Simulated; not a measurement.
# LuZn2 (element-swapped structure): how the settings move a single-point run, part 2 of 2

How sensitive is a single-point run of LuZn2 (element-swapped structure) to its settings? A reference run comes first, then three runs with altered input.

Reference level DFT r2SCAN, plane waves, PAW, scalar-relativistic, no spin polarisation. The steps go on from the part before.

## Step 4: Variant: dispersion d3bjatm

input.yaml reads:

```yaml
crystal:
  lattice:
    - [0.0, 3.832669, 3.832669]
    - [3.832669, 0.0, 3.832669]
    - [3.832669, 3.832669, 0.0]
  atoms:
    - { symbol: Lu, position: [0.0, 0.0, 0.0] }
    - { symbol: Lu, position: [0.25, 0.25, 0.25] }
    - { symbol: Zn, position: [0.625, 0.625, 0.625] }
    - { symbol: Zn, position: [0.125, 0.625, 0.625] }
    - { symbol: Zn, position: [0.625, 0.625, 0.125] }
    - { symbol: Zn, position: [0.625, 0.125, 0.625] }
  symmetry: { tolerance: 0.0003 }
kpoints:
  mp_grid: { grid: [4, 4, 4], shift: [0, 0, 0] }
magnetization:
  spin_polarized: false
scf:
  occupations: { method: fermi_dirac }
hamiltonian:
  pseudopotentials: { kind: paw }
  xc: r2scan
  dispersion: d3bjatm
basis:
  ecutwfc: 500
output:
  forces: true
  stress: true
  eigenvalues: true
```

Started as:

```bash
dft run input.yaml --threads 1 --pin off --max-ram 2560MiB --backend cpu --events-out ev --progress --plain --runs-dir out
```

The log of the run:

```text
Warning: RAYON_NUM_THREADS=1 ignored (pool sized by the plan → 1); use --threads N
Engine: dft, x86_64-unknown-linux-gnu
Pseudopotentials: kind: paw
Pseudopotential: Lu, paw, valence charge 25, recommended cutoff 500 eV (meta_gga), Lu.paw
Pseudopotential: Zn, paw, valence charge 12, recommended cutoff 500 eV (meta_gga), Zn.paw
Functional definition: r2SCAN
  parameter k0 = 0.174
  parameter k1 = 0.065
  parameter a1 = 4.9479
  exchange = r2scan_x(k0 = k0, k1 = k1, a1 = a1)
  correlation = r2scan_c
Crystal: 6 atoms, lattice volume = 112.599 Å³
Basis set: ecut = 500 eV, 2837 PW (Γ), exchange–correlation on 160×160×160 points (64 copies of the dense FFT grid, shifted against one another)
Bands: 59, of which v1, the nominal top of the filled ones, is band 49 counted from 1 (48 counted from 0)
Symmetry: 48 space group operations
Space group: Fd-3m (ITA 227), of the structure as read, at distance tolerance 1.4e-3 Å
k-points: 8 of 64
Non-local potential: Lu, projectors of the file, l = 0: 3, l = 1: 2, l = 2: 2, l = 3: 3
Non-local potential: Zn, projectors of the file, l = 0: 2, l = 1: 2, l = 2: 3, l = 3: 1
PAW form: soft (Blöchl's): semilocal exchange-correlation on the pseudo side does not see the compensation charge
PAW frozen core: Lu, regenerated for the run's functional (the file was generated under x = pbe(κ = 0.804, μ = 0.2195149727645171), c = pbe(β = 0.06672455060314922))
PAW frozen core: Zn, regenerated for the run's functional (the file was generated under x = pbe(κ = 0.804, μ = 0.2195149727645171), c = pbe(β = 0.06672455060314922))
PAW one-centre angular grid: Lu, 974 points (default); XC on 160 Gauss nodes
PAW one-centre angular grid: Zn, 590 points (default); XC on 261 of its mesh's 2673 points in the sphere
Initial density: superposition of atomic densities (neutral atoms: chi_scale 0, normalization atom), corrected by the library's trained network
Initial wavefunctions: pseudopotential atomic-orbital guess
Functional: x = r2scan, c = r2scan; τ floored in thin density (d = 2e-4 eV/Å³)
SCF iter   1: F=—  HF=-42793.153891 eV  |F-HF|=—  |Δ(HF+E_count)|=         —  Δρ=1.79e-2  dr2=2.09e-1  dr2_τ=2.76e-2  ethr=1.77e-3  ⟨swp⟩=7.1  Hψ=2030  notcnv=0  defer=1
preconditioner: auto → Kerker (q_TF=auto, 2.666 Å⁻¹)  [metal: Δε(μ)=0.063 eV  Ē_g=12.265 eV  σ=0.100 eV  W_gap=0.15  n_scr=26 (ndim 8)  ℏωp=33.9 eV  f_vac=0.000  D(μ)=4.37/eV (n_scr^D=26)]
SCF iter   2: F=—  HF=-42793.129371 eV  |F-HF|=—  |Δ(HF+E_count)|=   2.45e-2  Δρ=5.51e-3  dr2=2.97e-2  dr2_τ=6.61e-3  ethr=2.14e-4  ⟨swp⟩=3.0  Hψ=1402  notcnv=0  defer=12
SCF iter   3: F=—  HF=-42793.097907 eV  |F-HF|=—  |Δ(HF+E_count)|=   3.15e-2  Δρ=3.90e-3  dr2=1.80e-2  dr2_τ=3.41e-4  ethr=3.03e-5  ⟨swp⟩=3.0  Hψ=1185  notcnv=0  defer=12
SCF iter   4: F=—  HF=-42793.095561 eV  |F-HF|=—  |Δ(HF+E_count)|=   2.35e-3  Δρ=2.21e-3  dr2=7.04e-3  dr2_τ=1.83e-4  ethr=1.83e-5  ⟨swp⟩=2.1  Hψ=889  notcnv=0  defer=12
SCF iter   5: F=—  HF=-42793.094070 eV  |F-HF|=—  |Δ(HF+E_count)|=   1.49e-3  Δρ=8.75e-4  dr2=8.94e-4  dr2_τ=1.42e-5  ethr=7.18e-6  ⟨swp⟩=2.0  Hψ=806  notcnv=0  defer=12
SCF iter   6: F=—  HF=-42793.094320 eV  |F-HF|=—  |Δ(HF+E_count)|=   2.50e-4  Δρ=3.88e-4  dr2=2.75e-4  dr2_τ=1.63e-6  ethr=9.12e-7  ⟨swp⟩=2.0  Hψ=846  notcnv=0  defer=12
SCF iter   7: F=—  HF=-42793.094293 eV  |F-HF|=—  |Δ(HF+E_count)|=   2.72e-5  Δρ=1.82e-4  dr2=4.20e-5  dr2_τ=3.87e-7  ethr=2.81e-7  ⟨swp⟩=2.1  Hψ=755  notcnv=0  defer=12
SCF iter   8: F=—  HF=-42793.094305 eV  |F-HF|=—  |Δ(HF+E_count)|=   1.28e-5  Δρ=3.09e-5  dr2=7.78e-7  dr2_τ=2.95e-8  ethr=4.29e-8  ⟨swp⟩=2.2  Hψ=860  notcnv=0  defer=12
SCF iter   9: F=—  HF=-42793.094305 eV  |F-HF|=—  |Δ(HF+E_count)|=   1.10e-7  Δρ=7.12e-6  dr2=3.32e-8  dr2_τ=1.03e-8  ethr=1.02e-10  ⟨swp⟩=11.8  Hψ=3501  notcnv=0
SCF iter  10: F=-42793.094305 eV  HF=-42793.094305 eV  |F-HF|=1.32e-9  |Δ(HF+E_count)|=   5.58e-9  Δρ=1.99e-6  dr2=2.94e-9  dr2_τ=1.66e-10  ethr=3.38e-11  ⟨swp⟩=5.0  Hψ=2078  notcnv=0
SCF 1 converged in 10 iterations: F = -42793.094305 eV  dr2 = 2.94e-9
SCF converged after 10 iterations
Free energy (F): -42793.094305 eV
Harris-Foulkes:  -42793.094305 eV  (|F-HF|=1.32e-9)
Internal energy: -42792.960573 eV  (E = F + TS)
E sigma→0 (E₀):  -42793.027439 eV
Entropy (-TS):   -0.133732 eV (-22.289 meV/atom)
Fermi energy:    12.983061 eV
--- Per-component energies (eV) ---
  E_band       = 212.883610
  E_kinetic    = 1359.371853
  E_local      = -19216.930482  (includes V_loc(G=0)·N_el)
  E_nonlocal   = 3587.675398
  E_hartree    = 8061.188396
  E_xc         = -928.036480
  E_vxc        = -804.827713  (∫ρ·V_xc dr)
  E_paw        = -22145.873076  (= ΣΔE_a)
  E_vpaw       = -879.787314  (= ΣTr[D̂ρ^β])
  E_aug_tail   = -0.000162  (compensation charges beyond the density's cutoff)
  E_vtau       = 45.006604  (kinetic-family band-sum trace: ∫τ·v_τ [+ j·A + Jᵃ·Aᵃ] dr)
  E_ewald      = -13510.054663
  E_disp       = -0.925928  (pairwise vdW)
  E_core_change = 0.624571  (= ΣΔE_core)
  E_smearing   = -0.133732  (= −TS)
  E_closure    = -0.000000  (closes the sum)
  Σ components = -42793.094305   (vs F -42793.094305, Δ=0.00e0)
--- Forces (eV/Å), atoms counted from 1 ---
  atom   1  Lu     0.00000000     0.00000000    -0.00000000
  atom   2  Lu    -0.00000000     0.00000000     0.00000000
  atom   3  Zn     0.00000000    -0.00000000     0.00000000
  atom   4  Zn     0.00000000    -0.00000000    -0.00000000
  atom   5  Zn     0.00000000    -0.00000000    -0.00000000
  atom   6  Zn     0.00000000     0.00000000    -0.00000000
  max |Σ_I F_I| component: 3.47e-18 eV/Å
--- Stress (GPa, compression-positive) ---
       -5.184287       0.000000      -0.000000
        0.000000      -5.184287       0.000000
       -0.000000      -0.000000      -5.184287
  P = ⅓ Tr σ = -5.1843 GPa (-51.843 kbar)
--- Band table (eV; the first three rows and the last of 8) ---
  k-point 0: bands = ["-45.1451", "-45.1109", "-15.2638", "-15.2638", "-15.2638", "-15.0721", "-15.0721", "-15.0721", "3.5482", "4.8609", "5.0170", "5.0170", "5.0170", "5.2308", "5.2308", "5.3860", "5.3860", "5.3860", "5.8404", "5.8404", "5.8404", "5.8632", "5.8632", "5.8632", "5.8689", "5.8689", "6.2144", "6.2144", "6.2144", "7.6717", "7.6910", "7.6910", "7.6910", "7.7104", "7.7104", "7.7104", "7.7344", "7.7353", "7.7353", "7.7353", "7.7511", "7.7511", "7.7511", "10.9684", "11.3427", "11.3427", "11.3427", "11.5199", "11.5199", "11.9425", "11.9425", "11.9425", "15.3267", "16.9042", "16.9042", "16.9042", "18.0229", "18.0229", "19.5164"]
  k-point 1: bands = ["-45.1415", "-45.1145", "-15.2754", "-15.2754", "-15.2638", "-15.0756", "-15.0605", "-15.0605", "4.0254", "5.0366", "5.0644", "5.0971", "5.0971", "5.2849", "5.2849", "5.3676", "5.4403", "5.4403", "5.7321", "5.7644", "5.7644", "5.8354", "5.8515", "5.8515", "5.8572", "5.8572", "6.0424", "6.0424", "6.2143", "7.6724", "7.6762", "7.6939", "7.6939", "7.6956", "7.7141", "7.7141", "7.7302", "7.7302", "7.7322", "7.7447", "7.7466", "7.7466", "7.7489", "8.6098", "10.7284", "10.7284", "10.8398", "11.7807", "11.7807", "12.9724", "12.9724", "13.8907", "16.1349", "16.9198", "17.1267", "17.1267", "17.4239", "17.4239", "18.4559"]
  k-point 2: bands = ["-45.1365", "-45.1195", "-15.2858", "-15.2858", "-15.2653", "-15.0775", "-15.0501", "-15.0501", "4.5753", "5.1614", "5.1614", "5.1659", "5.2948", "5.4520", "5.4520", "5.5083", "5.5576", "5.5576", "5.6408", "5.6408", "5.7076", "5.7076", "5.8304", "5.8518", "5.8518", "5.8856", "5.8856", "6.0290", "6.2143", "6.3695", "7.6811", "7.7000", "7.7000", "7.7005", "7.7061", "7.7061", "7.7155", "7.7225", "7.7307", "7.7307", "7.7457", "7.7461", "7.7461", "7.7464", "10.4373", "10.4373", "10.8324", "12.2344", "12.2344", "13.4139", "13.4854", "13.4854", "16.4799", "16.4799", "17.3963", "18.0030", "18.0030", "18.1878", "18.1878"]
  k-point 7: bands = ["-45.1280", "-45.1280", "-15.3099", "-15.3099", "-15.1704", "-15.1704", "-15.0281", "-15.0281", "5.0698", "5.0698", "5.2343", "5.2343", "5.3732", "5.3732", "5.4088", "5.4088", "5.5627", "5.5627", "5.6234", "5.6234", "5.6771", "5.6771", "5.7947", "5.7947", "5.8289", "5.8289", "5.9203", "5.9203", "6.7295", "6.7295", "7.6886", "7.6886", "7.7028", "7.7028", "7.7103", "7.7103", "7.7222", "7.7222", "7.7253", "7.7253", "7.7450", "7.7450", "7.7472", "7.7472", "8.7434", "8.7434", "12.2939", "12.2939", "13.0328", "13.0328", "14.4673", "14.4673", "15.6529", "15.6529", "16.4564", "16.4564", "18.2424", "18.2424", "18.9395"]
```

Run time: 6.2 s. Hardware: 1 thread of Intel Xeon 6975P-C (Granite Rapids), shared host; peak memory 0.73 GiB.

The energy moves by -154.3 meV/atom, nearly all of it the dispersion term itself (-154.3 meV/atom); that offset belongs to the model and is no gain or loss of stability; the pressure goes from -4.1 to -5.2 GPa.

## Step 5: Variant: lower_state_search standard

input.yaml reads:

```yaml
crystal:
  lattice:
    - [0.0, 3.832669, 3.832669]
    - [3.832669, 0.0, 3.832669]
    - [3.832669, 3.832669, 0.0]
  atoms:
    - { symbol: Lu, position: [0.0, 0.0, 0.0] }
    - { symbol: Lu, position: [0.25, 0.25, 0.25] }
    - { symbol: Zn, position: [0.625, 0.625, 0.625] }
    - { symbol: Zn, position: [0.125, 0.625, 0.625] }
    - { symbol: Zn, position: [0.625, 0.625, 0.125] }
    - { symbol: Zn, position: [0.625, 0.125, 0.625] }
  symmetry: { tolerance: 0.0003 }
kpoints:
  mp_grid: { grid: [4, 4, 4], shift: [0, 0, 0] }
magnetization:
  spin_polarized: false
scf:
  occupations: { method: fermi_dirac }
  lower_state_search: standard
hamiltonian:
  pseudopotentials: { kind: paw }
  xc: r2scan
basis:
  ecutwfc: 500
output:
  forces: true
  stress: true
  eigenvalues: true
```

Started as:

```bash
dft run input.yaml --threads 1 --pin off --max-ram 2560MiB --backend cpu --events-out ev --progress --plain --runs-dir out
```

The log of the run:

```text
Warning: RAYON_NUM_THREADS=1 ignored (pool sized by the plan → 1); use --threads N
[... 10 set-up lines as earlier in the session ...]
Crystal: 6 atoms, lattice volume = 112.599 Å³
Basis set: ecut = 500 eV, 2837 PW (Γ), exchange–correlation on 160×160×160 points (64 copies of the dense FFT grid, shifted against one another)
Bands: 59, of which v1, the nominal top of the filled ones, is band 49 counted from 1 (48 counted from 0)
[... 2 set-up lines as earlier in the session ...]
k-points: 8 of 64
[... 10 set-up lines as earlier in the session ...]
SCF iter   1: F=-42791.888570 eV  HF=-42792.227963 eV  |F-HF|=3.39e-1  |Δ(HF+E_count)|=         —  Δρ=1.79e-2  dr2=2.09e-1  dr2_τ=2.76e-2  ethr=1.77e-3  ⟨swp⟩=7.1  Hψ=2062  notcnv=0  defer=1
preconditioner: auto → Kerker (q_TF=auto, 2.666 Å⁻¹)  [metal: Δε(μ)=0.063 eV  Ē_g=12.265 eV  σ=0.100 eV  W_gap=0.15  n_scr=26 (ndim 8)  ℏωp=33.9 eV  f_vac=0.000  D(μ)=4.37/eV (n_scr^D=26)]
SCF iter   2: F=-42792.085311 eV  HF=-42792.203442 eV  |F-HF|=1.18e-1  |Δ(HF+E_count)|=   2.45e-2  Δρ=5.51e-3  dr2=2.97e-2  dr2_τ=6.61e-3  ethr=2.14e-4  ⟨swp⟩=3.0  Hψ=1434  notcnv=0  defer=12
SCF iter   3: F=-42792.161667 eV  HF=-42792.171979 eV  |F-HF|=1.03e-2  |Δ(HF+E_count)|=   3.15e-2  Δρ=3.90e-3  dr2=1.80e-2  dr2_τ=3.41e-4  ethr=3.03e-5  ⟨swp⟩=3.0  Hψ=1217  notcnv=0  defer=12
SCF iter   4: F=-42792.162482 eV  HF=-42792.169633 eV  |F-HF|=7.15e-3  |Δ(HF+E_count)|=   2.35e-3  Δρ=2.21e-3  dr2=7.04e-3  dr2_τ=1.83e-4  ethr=1.83e-5  ⟨swp⟩=2.1  Hψ=921  notcnv=0  defer=12
SCF iter   5: F=-42792.168044 eV  HF=-42792.168141 eV  |F-HF|=9.75e-5  |Δ(HF+E_count)|=   1.49e-3  Δρ=8.75e-4  dr2=8.94e-4  dr2_τ=1.42e-5  ethr=7.18e-6  ⟨swp⟩=2.0  Hψ=838  notcnv=0  defer=12
SCF iter   6: F=-42792.168219 eV  HF=-42792.168391 eV  |F-HF|=1.72e-4  |Δ(HF+E_count)|=   2.50e-4  Δρ=3.88e-4  dr2=2.75e-4  dr2_τ=1.63e-6  ethr=9.12e-7  ⟨swp⟩=2.0  Hψ=878  notcnv=0  defer=12
SCF iter   7: F=-42792.168348 eV  HF=-42792.168364 eV  |F-HF|=1.61e-5  |Δ(HF+E_count)|=   2.72e-5  Δρ=1.82e-4  dr2=4.20e-5  dr2_τ=3.87e-7  ethr=2.81e-7  ⟨swp⟩=2.1  Hψ=787  notcnv=0  defer=12
SCF iter   8: F=-42792.168376 eV  HF=-42792.168377 eV  |F-HF|=8.24e-7  |Δ(HF+E_count)|=   1.28e-5  Δρ=3.09e-5  dr2=7.78e-7  dr2_τ=2.95e-8  ethr=4.29e-8  ⟨swp⟩=2.2  Hψ=860  notcnv=0  defer=12
SCF iter   9: F=-42792.168377 eV  HF=-42792.168377 eV  |F-HF|=5.98e-8  |Δ(HF+E_count)|=   1.10e-7  Δρ=7.12e-6  dr2=3.32e-8  dr2_τ=1.03e-8  ethr=1.02e-10  ⟨swp⟩=11.8  Hψ=3501  notcnv=0
SCF iter  10: F=-42792.168377 eV  HF=-42792.168377 eV  |F-HF|=1.31e-9  |Δ(HF+E_count)|=   5.57e-9  Δρ=1.99e-6  dr2=2.94e-9  dr2_τ=1.66e-10  ethr=3.38e-11  ⟨swp⟩=5.0  Hψ=2078  notcnv=0
SCF 1 converged in 10 iterations: F = -42792.168377 eV  dr2 = 2.94e-9
SCF converged after 10 iterations
Free energy (F): -42792.168377 eV
Harris-Foulkes:  -42792.168377 eV  (|F-HF|=1.31e-9)
Internal energy: -42792.034645 eV  (E = F + TS)
E sigma→0 (E₀):  -42792.101511 eV
Entropy (-TS):   -0.133732 eV (-22.289 meV/atom)
Fermi energy:    12.983061 eV
--- Per-component energies (eV) ---
  E_band       = 212.883610
  E_kinetic    = 1359.371853
  E_local      = -19216.930482  (includes V_loc(G=0)·N_el)
  E_nonlocal   = 3587.675398
  E_hartree    = 8061.188396
  E_xc         = -928.036480
  E_vxc        = -804.827713  (∫ρ·V_xc dr)
  E_paw        = -22145.873076  (= ΣΔE_a)
  E_vpaw       = -879.787314  (= ΣTr[D̂ρ^β])
  E_aug_tail   = -0.000162  (compensation charges beyond the density's cutoff)
  E_vtau       = 45.006604  (kinetic-family band-sum trace: ∫τ·v_τ [+ j·A + Jᵃ·Aᵃ] dr)
  E_ewald      = -13510.054663
  E_core_change = 0.624571  (= ΣΔE_core)
  E_smearing   = -0.133732  (= −TS)
  E_closure    = -0.000000  (closes the sum)
  Σ components = -42792.168377   (vs F -42792.168377, Δ=0.00e0)
--- Forces (eV/Å), atoms counted from 1 ---
  atom   1  Lu     0.00000000     0.00000000    -0.00000000
  atom   2  Lu    -0.00000000     0.00000000     0.00000000
  atom   3  Zn     0.00000000    -0.00000000    -0.00000000
  atom   4  Zn     0.00000000    -0.00000000    -0.00000000
  atom   5  Zn     0.00000000    -0.00000000    -0.00000000
  atom   6  Zn     0.00000000    -0.00000000     0.00000000
  max |Σ_I F_I| component: 3.47e-18 eV/Å
--- Stress (GPa, compression-positive) ---
       -4.141827       0.000000      -0.000000
        0.000000      -4.141827       0.000000
       -0.000000      -0.000000      -4.141827
  P = ⅓ Tr σ = -4.1418 GPa (-41.418 kbar)
--- Band table (eV; the first three rows and the last of 8) ---
  k-point 0: bands = ["-45.1451", "-45.1109", "-15.2638", "-15.2638", "-15.2638", "-15.0721", "-15.0721", "-15.0721", "3.5482", "4.8609", "5.0170", "5.0170", "5.0170", "5.2308", "5.2308", "5.3860", "5.3860", "5.3860", "5.8404", "5.8404", "5.8404", "5.8632", "5.8632", "5.8632", "5.8689", "5.8689", "6.2144", "6.2144", "6.2144", "7.6717", "7.6910", "7.6910", "7.6910", "7.7104", "7.7104", "7.7104", "7.7344", "7.7353", "7.7353", "7.7353", "7.7511", "7.7511", "7.7511", "10.9684", "11.3427", "11.3427", "11.3427", "11.5199", "11.5199", "11.9425", "11.9425", "11.9425", "15.3267", "16.9042", "16.9042", "16.9042", "18.0229", "18.0229", "19.5164"]
  k-point 1: bands = ["-45.1415", "-45.1145", "-15.2754", "-15.2754", "-15.2638", "-15.0756", "-15.0605", "-15.0605", "4.0254", "5.0366", "5.0644", "5.0971", "5.0971", "5.2849", "5.2849", "5.3676", "5.4403", "5.4403", "5.7321", "5.7644", "5.7644", "5.8354", "5.8515", "5.8515", "5.8572", "5.8572", "6.0424", "6.0424", "6.2143", "7.6724", "7.6762", "7.6939", "7.6939", "7.6956", "7.7141", "7.7141", "7.7302", "7.7302", "7.7322", "7.7447", "7.7466", "7.7466", "7.7489", "8.6098", "10.7284", "10.7284", "10.8398", "11.7807", "11.7807", "12.9724", "12.9724", "13.8907", "16.1349", "16.9198", "17.1267", "17.1267", "17.4239", "17.4239", "18.4559"]
  k-point 2: bands = ["-45.1365", "-45.1195", "-15.2858", "-15.2858", "-15.2653", "-15.0775", "-15.0501", "-15.0501", "4.5753", "5.1614", "5.1614", "5.1659", "5.2948", "5.4520", "5.4520", "5.5083", "5.5576", "5.5576", "5.6408", "5.6408", "5.7076", "5.7076", "5.8304", "5.8518", "5.8518", "5.8856", "5.8856", "6.0290", "6.2143", "6.3695", "7.6811", "7.7000", "7.7000", "7.7005", "7.7061", "7.7061", "7.7155", "7.7225", "7.7307", "7.7307", "7.7457", "7.7461", "7.7461", "7.7464", "10.4373", "10.4373", "10.8324", "12.2344", "12.2344", "13.4139", "13.4854", "13.4854", "16.4799", "16.4799", "17.3963", "18.0030", "18.0030", "18.1878", "18.1878"]
  k-point 7: bands = ["-45.1280", "-45.1280", "-15.3099", "-15.3099", "-15.1704", "-15.1704", "-15.0281", "-15.0281", "5.0698", "5.0698", "5.2343", "5.2343", "5.3732", "5.3732", "5.4088", "5.4088", "5.5627", "5.5627", "5.6234", "5.6234", "5.6771", "5.6771", "5.7947", "5.7947", "5.8289", "5.8289", "5.9203", "5.9203", "6.7295", "6.7295", "7.6886", "7.6886", "7.7028", "7.7028", "7.7103", "7.7103", "7.7222", "7.7222", "7.7253", "7.7253", "7.7450", "7.7450", "7.7472", "7.7472", "8.7434", "8.7434", "12.2939", "12.2939", "13.0328", "13.0328", "14.4673", "14.4673", "15.6529", "15.6529", "16.4564", "16.4564", "18.2424", "18.2424", "18.9395"]
```

It took 7 s on 1 thread of Intel Xeon 6975P-C (Granite Rapids), shared host; peak memory 0.72 GiB.

The changed input (search for lower states) leaves the energy the same to the digits printed.

## Step 6: Comparison

What follows sums up all 2 parts.

| run | ending | energy change | pressure (GPa) | gap (eV) | force (eV/Å) | cycles | time |
| --- | --- | --- | --- | --- | --- | --- | --- |
| reference | converged | 0 | -4.1 | 0.00 | 0.00 | 10 | 6.8 s |
| 1: symmetry.detect false, occupations.width 0.025, preconditioner local_kerker, tolerance left out | converged | +2.7 meV/atom (σ→0) | -4.4 | 0.00 | 0.00 | 10 | 36 s |
| 2: dispersion d3bjatm | converged | -154.3 meV/atom (offset of the dispersion model) | -5.2 | 0.00 | 0.00 | 10 | 6.2 s |
| 3: lower_state_search standard | converged | 0.0 meV/atom | -4.1 | 0.00 | 0.00 | 10 | 7 s |

Residual by cycle in the longest SCF loop of each run; runs are numbered as in the table. The quantity is the density residual dr2, in eV.

```
cycle  reference    run 1    run 2    run 3
    1      0.209     0.21    0.209    0.209
    2     0.0297    0.024   0.0297   0.0297
    3      0.018   0.0119    0.018    0.018
    4    0.00704  0.00283  0.00704  0.00704
    5     8.9e-4   1.2e-4   8.9e-4   8.9e-4
    6     2.8e-4   6.5e-5   2.8e-4   2.8e-4
    7     4.2e-5   1.3e-5   4.2e-5   4.2e-5
    8     7.8e-7   1.2e-6   7.8e-7   7.8e-7
    9     3.3e-8   1.3e-7   3.3e-8   3.3e-8
   10     2.9e-9   2.4e-9   2.9e-9   2.9e-9
```

**Reading.** The pressure spans -5.2 to -4.1 GPa over the reference and the converged variants. Of the variants the dearest is «symmetry.detect false, occupations.width 0.025, preconditioner local_kerker, tolerance left out» (36 s), the cheapest «dispersion d3bjatm» (6.2 s), on a shared host.

The reference is no final answer either: its mesh is coarse for a cell with so small a gap or none; the structure is made up and not relaxed.
